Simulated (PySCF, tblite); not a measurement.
# C7H12BF: geometry, infrared bands and NMR shifts

Wanted: the infrared bands and NMR shifts of C7H12BF (`CC[C@@]12BC[C@@H](C1)[C@@H]2F`), by calculation.

The runs use tblite 0.8.0 and PySCF 2.14.0, with density-fitted response routines of our own; the level of theory stands in each step. All values are computed, except where a source is named. Atoms are numbered from 0 throughout.

## 1. The molecule as given

21 atoms, charge 0, multiplicity 1; geometry from: force field or distance geometry start.

Bonds of the start (Å): C0–C1 1.53, C1–C2 1.43, C2–B3 1.60, B3–C4 1.60, C4–C5 1.51, C5–C6 1.53, C5–C7 1.54, C7–F8 1.36, C6–C2 1.54, C7–C2 1.48, C0–H9 1.10, C0–H10 1.11, C0–H11 1.10, C1–H12 1.10, C1–H13 1.11, B3–H14 1.19, C4–H15 1.11, C4–H16 1.09, C5–H17 1.07, C6–H18 1.09, C6–H19 1.09, C7–H20 1.13.

## 2. Relaxing the molecule with GFN2-xTB

Job settings and geometry (Å):

```
{"job": {"kind": "relax", "xc": "GFN2-xTB", "basis": "xTB"}, "charge": 0, "multiplicity": 1}
C      2.449100    -0.026200     0.629200
C      1.552400    -0.233600    -0.594000
C      0.176300    -0.058700    -0.237000
B     -0.339300     1.351300     0.325100
C     -1.907100     1.018100     0.402700
C     -1.842400    -0.386300    -0.135000
C     -0.894300    -0.253700    -1.330200
C     -0.625700    -1.044100     0.531100
F     -0.581300    -0.977800     1.890500
H      3.438500     0.307400     0.296200
H      1.924900     0.729300     1.248100
H      2.454800    -0.965900     1.196900
H      1.874600     0.500500    -1.341500
H      1.776000    -1.241200    -1.004600
H      0.258200     2.106200     1.020300
H     -2.404200     1.648700    -0.362900
H     -2.322700     1.114400     1.406300
H     -2.731900    -0.964700    -0.262400
H     -1.024800     0.660700    -1.908800
H     -0.716000    -1.184800    -1.876500
H     -0.524100    -2.082600     0.106100
```

Run with:

```console
$ OMP_NUM_THREADS=1 python probes_run.py task.json out
```

This one command runs all jobs of the session in turn.

The program printed:

```text
step      E/eV     max force
  0    -735.18182    3.361
  1    -735.48375    1.359
  2    -735.63699    0.814
  3    -735.75696    0.733
  4    -735.82543    0.543
  5    -735.86048    0.409
  6    -735.88011    0.399
  7    -735.89783    0.357
  8    -735.91218    0.338
  9    -735.92147    0.206
 10    -735.92738    0.175
 11    -735.93327    0.196
 12    -735.94063    0.236
 13    -735.94784    0.238
 14    -735.95277    0.139
 15    -735.95604    0.112
 16    -735.95921    0.134
 17    -735.96291    0.167
 18    -735.96717    0.154
 19    -735.97184    0.168
 20    -735.97690    0.143
 21    -735.98210    0.135
 22    -735.98685    0.143
 23    -735.99094    0.138
 24    -735.99458    0.132
 25    -735.99793    0.141
 26    -736.00084    0.103
 27    -736.00304    0.086
 28    -736.00469    0.083
 29    -736.00619    0.093
 30    -736.00774    0.076
 31    -736.00912    0.078
 32    -736.01027    0.075
 33    -736.01140    0.084
 34    -736.01277    0.093
 35    -736.01439    0.086
 36    -736.01598    0.087
 37    -736.01740    0.108
 38    -736.01889    0.126
 39    -736.02069    0.117
 40    -736.02261    0.093
 41    -736.02400    0.080
 42    -736.02444    0.147
 43    -736.02564    0.088
 44    -736.02658    0.069
 45    -736.02793    0.056
 46    -736.02864    0.057
 47    -736.02923    0.058
 48    -736.02968    0.066
 49    -736.03018    0.065
 50    -736.03067    0.045
 51    -736.03108    0.049
 52    -736.03138    0.039
 53    -736.03160    0.036
 54    -736.03176    0.030
 55    -736.03189    0.020
 56    -736.03199    0.023
 57    -736.03208    0.022
 58    -736.03218    0.028
 59    -736.03229    0.029
 60    -736.03240    0.022
 61    -736.03248    0.017
 62    -736.03254    0.016
 63    -736.03258    0.016
 64    -736.03261    0.015
 65    -736.03264    0.012
 66    -736.03267    0.009
```

Hardware: 1 thread of Arm Neoverse V2, shared host.

Relaxation path: (not every step is listed)

```tsv
step	energy from step 0 (eV)	largest force (eV/Å)
0	0.0000	3.3609
1	-0.3019	1.3595
2	-0.4552	0.8142
3	-0.5751	0.7325
4	-0.6436	0.5433
5	-0.6787	0.4089
6	-0.6983	0.3988
7	-0.7160	0.3565
8	-0.7304	0.3385
13	-0.7660	0.2379
18	-0.7853	0.1542
23	-0.8091	0.1381
28	-0.8229	0.0827
33	-0.8296	0.0839
38	-0.8371	0.1265
43	-0.8438	0.0885
48	-0.8479	0.0660
53	-0.8498	0.0355
58	-0.8504	0.0284
61	-0.8507	0.0175
62	-0.8507	0.0155
63	-0.8508	0.0156
64	-0.8508	0.0147
65	-0.8508	0.0124
66	-0.8509	0.0092
```

Distances of close pairs at the start and the end, largest changes first:

```tsv
bond	before (Å)	after (Å)	change (Å)
C1–C2	1.432	1.517	+0.084
C2–C7	1.485	1.550	+0.066
C7–H20	1.127	1.093	-0.033
C4–C5	1.505	1.537	+0.031
B3–H14	1.188	1.164	-0.024
C0–H10	1.108	1.087	-0.021
C2–C6	1.542	1.564	+0.021
C2–B3	1.603	1.583	-0.020
```

The next job starts from the end point, and lists it.

## 3. Infrared spectrum with GFN2-xTB

Job settings and geometry (Å):

```
{"job": {"kind": "ir", "xc": "GFN2-xTB", "basis": "xTB"}, "charge": 0, "multiplicity": 1}
C      2.495425    -0.133372     0.670443
C      1.642975    -0.166973    -0.594030
C      0.178818     0.069222    -0.277147
B     -0.433331     1.380788     0.364280
C     -1.961647     0.966855     0.442361
C     -1.838680    -0.432034    -0.181326
C     -0.904876    -0.188302    -1.374898
C     -0.606452    -1.007771     0.514725
F     -0.571934    -0.964022     1.890289
H      3.540476    -0.319355     0.434122
H      2.415438     0.836867     1.154027
H      2.159480    -0.890788     1.374466
H      1.984663     0.604234    -1.289172
H      1.763188    -1.136765    -1.087541
H      0.078246     2.381243     0.666817
H     -2.645630     1.599642    -0.125892
H     -2.353829     0.916906     1.459699
H     -2.748702    -1.019386    -0.281573
H     -1.154556     0.637788    -2.036090
H     -0.693823    -1.084242    -1.957333
H     -0.354169    -2.033593     0.233300
```

The program printed:

```text
mode    cm-1     km/mol
  1      76.1      0.31
  2     139.8      1.11
  3     184.3      0.83
  4     196.5      0.43
  5     236.0      3.98
  6     273.4      2.13
  7     343.6      2.87
  8     401.8      0.74
  9     444.6      5.74
 10     535.7     12.36
 11     567.2      1.86
 12     636.1      2.55
 13     731.2      2.77
 14     783.2      6.45
 15     806.9     97.28
 16     821.3     15.19
 17     853.3      7.63
 18     910.1     12.59
 19     935.8      2.30
 20     940.2      8.67
 21     970.5     13.33
 22    1000.8      2.96
 23    1010.5     39.38
 24    1038.8     48.58
 25    1056.4     11.67
 26    1060.5     30.87
 27    1070.3     28.15
 28    1091.8     57.64
 29    1111.0      6.02
 30    1139.3     13.25
 31    1180.7      7.14
 32    1192.5      8.94
 33    1217.6      3.22
 34    1229.8      7.18
 35    1256.2      1.75
 36    1283.7     11.90
 37    1297.9     11.59
 38    1331.6     18.88
 39    1344.8      7.54
 40    1415.2      2.41
 41    1452.5     13.85
 42    1490.9      0.06
 43    1497.5      0.33
 44    1499.7      2.61
 45    1505.4      2.83
 46    2704.0    116.73
 47    2941.3      8.64
 48    2945.7     84.36
 49    2969.2     10.23
 50    2969.8     54.06
 51    2989.2     10.74
 52    2993.8     77.52
 53    2998.9     77.89
 54    3012.1     52.34
 55    3035.4     51.90
 56    3042.5     37.80
 57    3048.2     22.46
```

Hardware: 1 thread of Arm Neoverse V2, shared host.

The strongest bands and the atoms that carry them (share of the mass-weighted mode):

```tsv
cm⁻¹	km/mol	atoms
807	97.3	B3 25 %, C4 20 %, H14 15 %, H15 14 %
1092	57.6	C7 32 %, H18 11 %, F8 10 %
2704	116.7	H14 91 %
2946	84.4	H20 72 %, H13 18 %
2970	54.1	H12 51 %, H15 25 %, H16 12 %
2994	77.5	H19 42 %, H16 30 %, H15 19 %
2999	77.9	H17 64 %, H16 11 %
3012	52.3	H18 86 %
```

## 4. Nuclear shieldings: PBE0/pcSseg-1

Same as in step 3 but for these lines:

```diff
@@ -1,2 +1,2 @@
-{"job": {"kind": "ir", "xc": "GFN2-xTB", "basis": "xTB"}, "charge": 0, "multiplicity": 1}
+{"job": {"kind": "nmr", "xc": "PBE0", "basis": "pcSseg-1"}, "charge": 0, "multiplicity": 1}
 C      2.495425    -0.133372     0.670443
```

Method: GIAO PBE0/pcSseg-1 NMR shielding, non-relativistic, gas phase.

The program printed:

```text
coarse grid: 17216 points
cycle   1  E = -397.9786338762  dE =  1.247e+00  |g| = 5.847e-01  |ddm| = 4.054e+00
cycle   2  E = -397.9510642590  dE =  2.757e-02  |g| = 7.335e-01  |ddm| = 1.094e+00
cycle   3  E = -398.0532207113  dE = -1.022e-01  |g| = 6.152e-02  |ddm| = 6.287e-01
cycle   4  E = -398.0536518248  dE = -4.311e-04  |g| = 3.639e-02  |ddm| = 7.288e-02
cycle   5  E = -398.0539156036  dE = -2.638e-04  |g| = 6.202e-03  |ddm| = 3.914e-02
cycle   6  E = -398.0539223613  dE = -6.758e-06  |g| = 2.500e-03  |ddm| = 8.960e-03
final grid: 165736 points
cycle   7  E = -398.1144155933  dE = -6.537e-05  |g| = 1.167e-02  |ddm| = 6.729e-02
cycle   8  E = -398.1143850592  dE =  3.053e-05  |g| = 1.684e-02  |ddm| = 3.057e-02
cycle   9  E = -398.1144489447  dE = -6.389e-05  |g| = 1.413e-03  |ddm| = 1.733e-02
cycle  10  E = -398.1144492932  dE = -3.485e-07  |g| = 3.243e-04  |ddm| = 1.411e-03
cycle  11  E = -398.1144493101  dE = -1.684e-08  |g| = 6.225e-05  |ddm| = 2.939e-04
cycle  12  E = -398.1144493107  dE = -6.457e-10  |g| = 2.884e-05  |ddm| = 7.217e-05
converged SCF energy = -398.1144493107

GIAO shielding tensors (ppm)
atom      isotropic    diamagn.    paramagn.     s11        s22        s33       span
  0 C      171.789     246.458     -74.669    160.000    168.880    186.486     26.486
  1 C      155.825     241.601     -85.776    142.225    153.734    171.515     29.290
  2 C      117.497     252.701    -135.204     76.382    127.441    148.669     72.287
  3 B        9.314     188.869    -179.555    -57.994    -37.039    122.975    180.969
  4 C      153.759     254.534    -100.776    137.466    156.589    167.221     29.756
  5 C      145.794     257.206    -111.412    134.705    142.612    160.067     25.362
  6 C      152.670     251.935     -99.265    123.150    154.121    180.740     57.590
  7 C       81.525     244.651    -163.126     55.070     67.348    122.156     67.086
  8 F      361.772     474.976    -113.204    319.222    342.574    423.519    104.297
  9 H       30.534      27.425       3.110     25.984     27.316     38.303     12.319
 10 H       30.371      29.670       0.701     26.072     28.785     36.256     10.183
 11 H       30.440      30.118       0.322     25.537     30.667     35.116      9.579
 12 H       29.777      29.806      -0.029     25.289     28.576     35.465     10.176
 13 H       30.167      30.831      -0.664     25.286     30.416     34.799      9.513
 14 H       23.213      29.939      -6.726     17.184     25.376     27.080      9.896
 15 H       30.173      30.411      -0.237     25.603     28.141     36.776     11.173
 16 H       29.820      30.405      -0.585     24.561     28.478     36.421     11.860
 17 H       28.989      33.185      -4.196     24.298     26.574     36.097     11.799
 18 H       30.730      32.150      -1.419     26.862     28.299     37.031     10.169
 19 H       30.817      32.815      -1.997     27.064     28.440     36.948      9.884
 20 H       27.113      32.494      -5.381     24.274     28.184     28.880      4.607
```

Run time: 50 s. Hardware: 1 thread of Arm Neoverse V2, shared host; peak memory 1 GiB.

The references, computed at this level on geometries of the same kind, shield at (ppm): 1H TMS 31.72, 13C TMS 186.9, 19F CFCl3 170.9, 11B BF3·OEt2 100.1. Their shielding less the atom's gives the shift. The references are single molecules in the gas phase, so shifts against H2O, NH3, PH3, H3PO4 or CFCl3 are not on the usual liquid scales and can be off by tens of ppm. Atoms listed in one row are averaged.

```tsv
atoms	environment	σ (ppm)	δ (ppm)	δ scaled to CDCl3
C7	sp3 CH bonded to F	81.5	105.4	101.0
C2	fully substituted sp3 carbon bonded to B	117.5	69.4	65.8
C5	sp3 CH in a ring	145.8	41.1	38.2
C6	sp3 CH2 in a ring	152.7	34.3	31.5
C4	sp3 CH2 bonded to B	153.8	33.2	30.5
C1	sp3 CH2	155.8	31.1	28.4
C0	methyl carbon	171.8	15.1	12.9
H14	hydrogen on a boron bonded to 2 C, in a 5-membered ring	23.21	8.50	–
H20	hydrogen on an sp3 CH bonded to F	27.11	4.60	4.45
H17	hydrogen on an sp3 CH in a ring	28.99	2.73	2.68
H12	hydrogen on an sp3 CH2	29.78	1.94	1.93
H16	hydrogen on an sp3 CH2 bonded to B	29.82	1.90	1.89
H13	hydrogen on an sp3 CH2	30.17	1.55	1.57
H15	hydrogen on an sp3 CH2 bonded to B	30.17	1.54	1.56
H9, H10, H11	hydrogen on a methyl carbon	30.45	1.27	1.30
H18	hydrogen on an sp3 CH2 in a ring	30.73	0.99	1.04
H19	hydrogen on an sp3 CH2 in a ring	30.82	0.90	0.95
B3	boron bonded to 2 C, H, in a 5-membered ring	9.3	90.8	–
F8	fluorine on an sp3 carbon	361.8	-190.8	–
```

The scaled column applies a straight-line fit of computed shieldings to shifts measured in CDCl3, and one for carbons that bear F (root-mean-square error 0.16 ppm for H, 1.9 ppm for C).

The run also stored atomic charges by several schemes (e):

```tsv
atoms	Mulliken	IAO	Hirshfeld	ESP fit
C0	-0.27	-0.42	-0.12	-0.35
C1	-0.10	-0.25	-0.07	0.10
C2	-0.66	-0.11	-0.05	0.14
B3	0.44	0.18	0.17	0.40
C4	-0.36	-0.41	-0.15	-0.63
C5	-0.25	-0.12	-0.04	0.34
C6	-0.08	-0.26	-0.07	-0.62
C7	0.32	0.17	0.06	-0.10
F8	-0.33	-0.33	-0.11	-0.20
```

Mayer bond orders: C0–C1 1.06, C1–C2 1.03, C2–B3 0.90, B3–C4 0.98, C4–C5 1.00, C5–C6 0.95, C5–C7 0.94, C7–F8 0.88, C6–C2 0.93, C7–C2 0.92.

Ring of atoms C2, B3, C4, C5, C6: NICS(0) -2.8, NICS(1) -8.9, NICS(1)zz -8.8 ppm (means of both faces; NICS(1) differs between them: -12.1 and -5.6).

Ring of atoms C2, C5, C6, C7: NICS(0) -11.3, NICS(1) -3.9, NICS(1)zz -2.0 ppm (means of both faces; NICS(1) differs between them: -6.1 and -1.6).

Orbitals, density, ELF and potential are computed afterwards from the orbital file.

Frontier orbitals at PBE0/pcSseg-1, with the share of their density that lies nearest to each atom:

```tsv
orbital	energy (eV)	lies on
HOMO	-7.94	C2 23 %; B3 15 %; C7 10 %
LUMO	-0.99	B3 53 %; H14 16 %
```

ELF in a plane through or near 6 of the atoms.

Ten even steps from '0' (0.00) to '9' (1.00):
```
0000000000000000000000000000
0000000000000000000000000000
0000000000000000000000000000
0000000000000220000000000000
0000000253003873100000000000
0000002999303874212100000000
0000004999801421765542000000
0000123899602511862776200000
0001897677305983743787200000
0004999758766264167531000000
0003999678287814256300000000
0000563036467576796310000000
0000000069961254485210000000
0000000299970179841000000000
0000000189940399940000000000
0000000026600399940000000000
0000000000000047600000000000
0000000000000000000000000000
0000000000000000000000000000
0000000000000000000000000000
```
The map spans 12.4 Å across and 9.5 Å up, centred on the molecule. Atoms in the plane (x, y in Å): C1 (-1.6, -0.5), C2 (-0.1, -0.1), C4 (2.0, 0.9), H10 (-2.4, 1.5), H13 (-1.8, -1.5), H19 (0.7, -2.2).

On the surface of density 0.002 e/bohr³ the electrostatic potential runs from -1.03 V near F8 to 0.92 V near B3.

## 5. Outcome

| quantity | value |
| --- | --- |
| strongest single infrared mode (GFN2-xTB) | 2704 cm⁻¹, 117 km/mol |
| zero-point energy (GFN2-xTB) | 110.4 kcal/mol |
| 13C shifts against TMS (PBE0/pcSseg-1) | 105.4, 69.4, 41.1, 34.3, 33.2, 31.1, 15.1 ppm |
| 1H shifts against TMS (PBE0/pcSseg-1, means over atoms taken as alike) | 8.50, 4.60, 2.73, 1.94, 1.90, 1.55, 1.54, 1.27, 0.99, 0.90 ppm |
| 11B shifts against BF3·OEt2 (PBE0/pcSseg-1) | 90.8 ppm |
| 19F shifts against CFCl3 (PBE0/pcSseg-1) | -190.8 ppm |
| surface potential, least and greatest | -1.03 V and 0.92 V |

Over 66 steps the energy fell by 0.851 eV; of the close pairs, C1–C2 changed most, 1.432 to 1.517 Å. No mode is imaginary among the 57: a minimum at this level. The strongest single mode, at 2704 cm⁻¹, moves mainly H14. Unscaled tight-binding wavenumbers are off by several per cent, some by more. Its intensities can rank the bands wrongly. The most deshielded carbon is C7 (sp3 CH bonded to F), at 105.4 ppm: pulled downfield by the heteroatom. At PBE0/pcSseg-1: The largest span, 181 ppm, is at B3, where the paramagnetic term is -180 ppm. At PBE0/pcSseg-1, counted by nearest atom on the grid, the HOMO lies on C2 23 %; B3 15 %, the LUMO on B3 53 %; H14 16 %.
